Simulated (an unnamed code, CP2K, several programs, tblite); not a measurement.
Energy against volume for AgTlTe2, ordered on the wurtzite lattice (P3m1) with 4 atoms a cell, at fixed shape and fractional coordinates, computed by several methods (PBE and r2SCAN, where shown, with plane waves in the unnamed code); the cell shown is that of r2SCAN. With free coordinates or axes held, a curve is too stiff, and on another method's shape its minimum isn't the method's own volume. The symmetry is P3m1 (No. 156, trigonal); conventional cell a = 4.658 Å, c = 7.548 Å, 35.46 Å³ an atom. Ag has 4 Te at 2.74–2.90 Å; Tl has 4 Te at 2.82–2.98 Å; Te has 1 Ag at 2.90 Å and 3 Tl at 2.98 Å; Te has 3 Ag at 2.74 Å and 1 Tl at 2.82 Å. The calculation is spin-unpolarised, and the structure need not be a phase that has been made. Energies count from each curve's lowest point; fits are third-order Birch-Murnaghan.

```
CELL_PARAMETERS angstrom
4.65828 0.00000 0.00000
-2.32914 4.03419 0.00000
0.00000 0.00000 7.54806
ATOMIC_POSITIONS crystal
Ag 0.33333 0.66667 0.97039
Tl 0.66667 0.33333 0.52526
Te 0.33333 0.66667 0.35496
Te 0.66667 0.33333 0.89939
```

Question: PBE, on the shape of its own relaxed cell, gives
```csv
V (Å³/atom),E (meV/atom)
34.331,15.03
35.427,3.49
36.522,0.00
37.618,3.20
38.714,11.95
```
What equilibrium volume and bulk modulus follow?

Answer: V₀ = 36.51 Å³ an atom and B₀ = 33 GPa.

r2SCAN, on the shape of its own relaxed cell:
```
V (Å³/atom)  E (meV/atom)
     33.334         16.76
     34.398          3.91
     35.462          0.00
     36.525          3.53
     37.589         13.25
```
V₀ = 35.46 Å³ an atom and B₀ = 37 GPa.

Question: GFN2-xTB (tblite), on the shape of the cell shown, as a cluster of 72 atoms at the zone centre, gives
```csv
V (Å³/atom),E (meV/atom)
31.206,254.69
33.334,122.32
35.462,44.68
37.589,6.98
39.717,0.00
```
What equilibrium volume and bulk modulus follow?

Answer: V₀ = 39.23 Å³ an atom and B₀ = 34 GPa. The lowest point lies at an end of the range, so the fit is barely bracketed.

Question: PBE/SZV (CP2K), on the shape of the cell shown, gives
```tsv
V (Å³/atom)	E (meV/atom)
31.206	272.33
33.334	134.04
35.462	52.20
37.589	11.27
39.717	0.00
```
What equilibrium volume and bulk modulus follow?

Answer: V₀ = 39.64 Å³ an atom and B₀ = 31 GPa. The lowest point lies at an end of the range, so the fit is barely bracketed.

light PBE (260 eV and a coarse mesh), on the shape of the cell shown:
```
V (Å³/atom)  E (meV/atom)
     32.625         82.94
     34.043         61.59
     35.462          0.00
     36.880          7.41
     38.298          8.77
     39.717         34.63
```
The points scatter about the fit by more than 0.3 meV an atom, since at so low a cutoff the number of plane waves jumps with the volume, so no fit is quoted.

Wall time of the runs, where recorded: PBE single point in the unnamed code (11 runs, 4 atoms), 1.1 to 6.2 s each on 2 threads; r2SCAN single point in the unnamed code (5 runs, 4 atoms), 12 to 14 s each on 2 threads. They ran on Arm Neoverse V1. The times give a sense of scale, and aren't a controlled comparison. The hosts were shared, and the unnamed code was a development build.
